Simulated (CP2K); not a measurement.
# revPBE-D3(BJ)/TZV2P-MOLOPT-PBE-GTH (core potential) run of CH6ClNSi (SMILES C[SiH](N)Cl)

Aim: the energy change on altering one bond length of CH6ClNSi at revPBE-D3(BJ)/TZV2P-MOLOPT-PBE-GTH (core potential), from 2 runs. 

Program for the calculation: CP2K 2026.2.

## 1. Starting point

CH6ClNSi has 10 atoms, charge 0, and is taken as a singlet. As SMILES, `C[SiH](N)Cl`. The coordinates come from a PBE0-D4/def2-TZVP relaxation. This is one conformer, not always the lowest.

Bond lengths: C1–Si2 1.853 Å, Si2–N3 1.706 Å, Si2–Cl4 2.081 Å, C1–H5 1.092 Å, C1–H6 1.092 Å, C1–H7 1.093 Å, Si2–H8 1.480 Å, N3–H9 1.008 Å, N3–H10 1.008 Å. Some angles: C1–Si2–N3 110.0°, C1–Si2–Cl4 106.9°, N3–Si2–Cl4 113.8°, C1–Si2–H8 113.9°, N3–Si2–H8 107.4°, Cl4–Si2–H8 105.0°, Si2–C1–H5 110.6°, Si2–C1–H6 110.4°, Si2–C1–H7 110.6°, Si2–N3–H9 120.0°.

## 2. A single-point energy at revPBE-D3(BJ)/TZV2P-MOLOPT-PBE-GTH (core potential)

qs.inp

```
&GLOBAL
  PROJECT_NAME qs
  RUN_TYPE ENERGY
  PRINT_LEVEL MEDIUM
&END GLOBAL
&FORCE_EVAL
  METHOD Quickstep
  &DFT
    BASIS_SET_FILE_NAME BASIS_MOLOPT_UZH
    POTENTIAL_FILE_NAME POTENTIAL_UZH
    CHARGE 0
    MULTIPLICITY 1
    ! Quickstep
    &QS
      METHOD GPW
      EPS_DEFAULT 1.0E-10
    &END QS
    ! real-space grids
    &MGRID
      CUTOFF 400
      REL_CUTOFF 50
      NGRIDS 4
    &END MGRID
    ! no periodic images
    &POISSON
      PERIODIC NONE
      POISSON_SOLVER MULTIPOLE
    &END POISSON
    ! SCF settings
    &SCF
      SCF_GUESS ATOMIC
      EPS_SCF 1.0E-06
      MAX_SCF 50
      &OT ON
        MINIMIZER CG
        PRECONDITIONER FULL_ALL
      &END OT
      &OUTER_SCF
        EPS_SCF 1.0E-06
        MAX_SCF 8
      &END OUTER_SCF
    &END SCF
    ! exchange and correlation
    &XC
      &XC_FUNCTIONAL
        &PBE
          PARAMETRIZATION REVPBE
        &END PBE
      &END XC_FUNCTIONAL
      &VDW_POTENTIAL
        POTENTIAL_TYPE PAIR_POTENTIAL
        &PAIR_POTENTIAL
          TYPE DFTD3(BJ)
          PARAMETER_FILE_NAME dftd3.dat
          REFERENCE_FUNCTIONAL revPBE
          R_CUTOFF 15
        &END PAIR_POTENTIAL
      &END VDW_POTENTIAL
    &END XC
    &PRINT
      &MOMENTS
        PERIODIC F
        REFERENCE COM
        MAX_MOMENT 1
      &END MOMENTS
      &MO_CUBES
        NLUMO 3
        NHOMO -1
        WRITE_CUBE F
      &END MO_CUBES
      &HIRSHFELD OFF
      &END HIRSHFELD
    &END PRINT
  &END DFT
  ! atoms, cell and kinds
  &SUBSYS
    ! vacuum box
    &CELL
      ABC [angstrom] 10.6 10.4 10.4
      PERIODIC NONE
    &END CELL
    &COORD
      C     -0.924300     0.960300    -0.429600
      Si    -0.055600    -0.637600    -0.073400
      N      1.200800    -0.379200     1.050800
      Cl     0.594900    -1.392500    -1.900800
      H     -1.720000     0.809500    -1.161600
      H     -1.359500     1.369700     0.485000
      H     -0.226900     1.694300    -0.841400
      H     -0.936500    -1.689500     0.482600
      H      1.847500     0.382600     0.917600
      H      1.662700    -1.168700     1.473800
    &END COORD
    &TOPOLOGY
      &CENTER_COORDINATES
      &END CENTER_COORDINATES
    &END TOPOLOGY
    &KIND C
      BASIS_SET TZV2P-MOLOPT-PBE-GTH-q4
      POTENTIAL GTH-PBE-q4
    &END KIND
    &KIND Si
      BASIS_SET TZV2P-MOLOPT-PBE-GTH-q4
      POTENTIAL GTH-PBE-q4
    &END KIND
    &KIND N
      BASIS_SET TZV2P-MOLOPT-PBE-GTH-q5
      POTENTIAL GTH-PBE-q5
    &END KIND
    &KIND Cl
      BASIS_SET TZV2P-MOLOPT-PBE-GTH-q7
      POTENTIAL GTH-PBE-q7
    &END KIND
    &KIND H
      BASIS_SET TZV2P-MOLOPT-PBE-GTH-q1
      POTENTIAL GTH-PBE-q1
    &END KIND
  &END SUBSYS
&END FORCE_EVAL
```

The run is started by

```console
OMP_NUM_THREADS=1 cp2k.psmp -i qs.inp -o qs.out
```

What it wrote:

```text
CP2K| version string:                                       CP2K version 2026.2
[...]
 GLOBAL| Method name                                                        CP2K
[...]
 GLOBAL| Run type                                                         ENERGY
[...]
 DFT| Spin restricted Kohn-Sham (RKS) calculation                            RKS
 DFT| Multiplicity                                                             1
[...]
 DFT| Charge                                                                   0
[...]
 FUNCTIONAL| PBE:
[...]
 QS| Method:                                                                 GPW
[...]
 QS| Density cutoff [a.u.]:                                                200.0
[...]
 QS| Relative density cutoff [a.u.]:                                        25.0
[...]
                             - Atoms:                                         10
[...]
                             - Spherical basis functions:                    200
[...]
 Number of electrons:                                                         26
[...]
     1 OT CG       0.15E+00    1.4     0.11130367       -35.6150230135 -3.56E+01
[...]
    21 OT CG       0.77E-01    1.5     0.00000055       -38.2812621339 -1.23E-10
  *** SCF run converged in    21 steps ***
[...]
  Overlap energy of the core charge distribution:               0.00000114436722
  Self energy of the core charge distribution:                -90.57712054693781
  Core Hamiltonian energy:                                     24.64387400436860
  Hartree energy:                                              38.37675856732401
  Exchange-correlation energy:                                -10.70481976209432
  Dispersion energy:                                           -0.01995554089609
  Total energy:                                               -38.28126213386839
[...]
                     Mulliken Population Analysis
 #  Atom  Element  Kind  Atomic population                           Net charge
       1     C        1          4.058352                             -0.058352
       2     Si       2          3.365264                              0.634736
       3     N        3          5.278397                             -0.278397
       4     Cl       4          7.343915                             -0.343915
       5     H        5          0.985151                              0.014849
       6     H        5          0.993685                              0.006315
       7     H        5          1.000580                             -0.000580
       8     H        5          1.096592                             -0.096592
       9     H        5          0.942117                              0.057883
      10     H        5          0.935946                              0.064054
 # Total charge                             26.000000                  0.000000
[...]
  Dipole moment [Debye]
    X=  0.4449039E+00 Y=  0.1243369E+01 Z=  0.1475350E+01  Total=      1.9800414
[...]
 HOMO - LUMO gap [eV] :    6.299483
 ENERGY| Total FORCE_EVAL ( QS ) energy [hartree]            -38.281262133868388
[...]
```

It took 52 s on 1 thread of Arm Neoverse V1, shared host; peak memory 0.83 GiB.

## 3. The distorted shape

molecule.inp

```
&global
   project molecule
   run_type ENERGY
   print_level MEDIUM
&end global

&force_eval
   method Quickstep
   &dft
      basis_set_file_name BASIS_MOLOPT_UZH
      potential_file_name POTENTIAL_UZH
      &qs
         method GPW
         eps_default 1.0E-10
      &end qs
      &mgrid
         cutoff 400
         rel_cutoff 50
         ngrids 4
      &end mgrid
      &poisson
         periodic NONE
         poisson_solver MULTIPOLE
      &end poisson
      &scf
         scf_guess ATOMIC
         eps_scf 1.0E-06
         max_scf 50
         &ot
            minimizer DIIS
            preconditioner FULL_ALL
         &end ot
         &outer_scf
            eps_scf 1.0E-06
            max_scf 5
         &end outer_scf
      &end scf
      &xc
         &xc_functional
            &pbe
               parametrization REVPBE
            &end pbe
         &end xc_functional
         &vdw_potential
            potential_type PAIR_POTENTIAL
            &pair_potential
               type DFTD3(BJ)
               parameter_file_name dftd3.dat
               reference_functional revPBE
               r_cutoff 15
            &end pair_potential
         &end vdw_potential
      &end xc
      &print
         &moments
            periodic F
            reference COM
            max_moment 1
         &end moments
         &mo_cubes
            nlumo 5
            nhomo -1
            write_cube F
         &end mo_cubes
         &hirshfeld OFF
         &end hirshfeld
      &end print
   &end dft
   &subsys
      &cell
         abc 10.6 10.4 10.6
         periodic NONE
      &end cell
      &coord
         C      4.311950     6.157900     5.220972
         Si     5.180650     4.560000     5.577171
         N      6.437050     4.818400     6.701372
         Cl     5.928737     3.691851     3.475628
         H      3.516250     6.007100     4.488972
         H      3.876750     6.567300     6.135572
         H      5.009350     6.891900     4.809172
         H      4.299750     3.508100     6.133172
         H      7.083750     5.580200     6.568172
         H      6.898950     4.028900     7.124372
      &end coord
      &kind C
         basis_set TZV2P-MOLOPT-PBE-GTH-q4
         potential GTH-PBE-q4
      &end kind
      &kind Si
         basis_set TZV2P-MOLOPT-PBE-GTH-q4
         potential GTH-PBE-q4
      &end kind
      &kind N
         basis_set TZV2P-MOLOPT-PBE-GTH-q5
         potential GTH-PBE-q5
      &end kind
      &kind Cl
         basis_set TZV2P-MOLOPT-PBE-GTH-q7
         potential GTH-PBE-q7
      &end kind
      &kind H
         basis_set TZV2P-MOLOPT-PBE-GTH-q1
         potential GTH-PBE-q1
      &end kind
   &end subsys
&end force_eval
```

The run is started by

```console
OMP_NUM_THREADS=1 cp2k.psmp -i molecule.inp -o molecule.out
```

What it wrote (excerpt; [...] marks lines left out):

```text
CP2K| version string:                                       CP2K version 2026.2
[...]
 GLOBAL| Method name                                                        CP2K
[...]
 GLOBAL| Run type                                                         ENERGY
[...]
 DFT| Spin restricted Kohn-Sham (RKS) calculation                            RKS
 DFT| Multiplicity                                                             1
[...]
 DFT| Charge                                                                   0
[...]
 FUNCTIONAL| PBE:
[...]
 QS| Method:                                                                 GPW
[...]
 QS| Density cutoff [a.u.]:                                                200.0
[...]
 QS| Relative density cutoff [a.u.]:                                        25.0
[...]
                             - Atoms:                                         10
[...]
                             - Spherical basis functions:                    200
[...]
 Number of electrons:                                                         26
[...]
     1 OT DIIS     0.15E+00    1.4     0.10627633       -35.4302120626 -3.54E+01
[...]
    28 OT DIIS     0.15E+00    1.4     0.00000086       -38.2654257636 -2.31E-10
  *** SCF run converged in    28 steps ***
[...]
  Overlap energy of the core charge distribution:               0.00000114392720
  Self energy of the core charge distribution:                -90.57712054693781
  Core Hamiltonian energy:                                     24.46054721893640
  Hartree energy:                                              38.51002432596729
  Exchange-correlation energy:                                -10.63989666132704
  Dispersion energy:                                           -0.01898124416246
  Total energy:                                               -38.26542576359641
[...]
                     Mulliken Population Analysis
 #  Atom  Element  Kind  Atomic population                           Net charge
       1     C        1          4.053471                             -0.053471
       2     Si       2          3.342545                              0.657455
       3     N        3          5.258848                             -0.258848
[...]
  Dipole moment [Debye]
    X= -0.1655275E-02 Y=  0.1962207E+01 Z=  0.2989073E+01  Total=      3.5755862
[...]
 HOMO - LUMO gap [eV] :    5.550525
 ENERGY| Total FORCE_EVAL ( QS ) energy [hartree]            -38.265425763596411
[...]
```

Wall time 43 s (1 thread of Arm Neoverse V1, shared host); peak memory 0.85 GiB.

## 4. Results

At revPBE-D3(BJ)/TZV2P-MOLOPT-PBE-GTH (core potential):

| quantity | value |
| --- | --- |
| first shape: total energy | -38.28126 Eh |
| first shape: dipole moment | 1.98 D |
| first shape: HOMO energy | -6.35 eV |
| first shape: LUMO energy | -0.05 eV |
| first shape: HOMO–LUMO gap | 6.30 eV |
| first shape: dispersion energy | -52.39 kJ/mol |
| distorted shape: total energy | -38.26543 Eh |
| distorted shape: dipole moment | 3.58 D |
| distorted shape: HOMO energy | -6.53 eV |
| distorted shape: LUMO energy | -0.98 eV |
| distorted shape: HOMO–LUMO gap | 5.55 eV |
| distorted shape: dispersion energy | -49.84 kJ/mol |
| energy change with the Si2–Cl4 bond stretched from 2.081 to 2.394 Å | 0.431 eV |

In words: With the Si2–Cl4 bond stretched from 2.081 to 2.394 Å the energy rises by 0.43 eV (41.6 kJ/mol). The first shape isn't relaxed at this level, so the change isn't measured from a minimum.
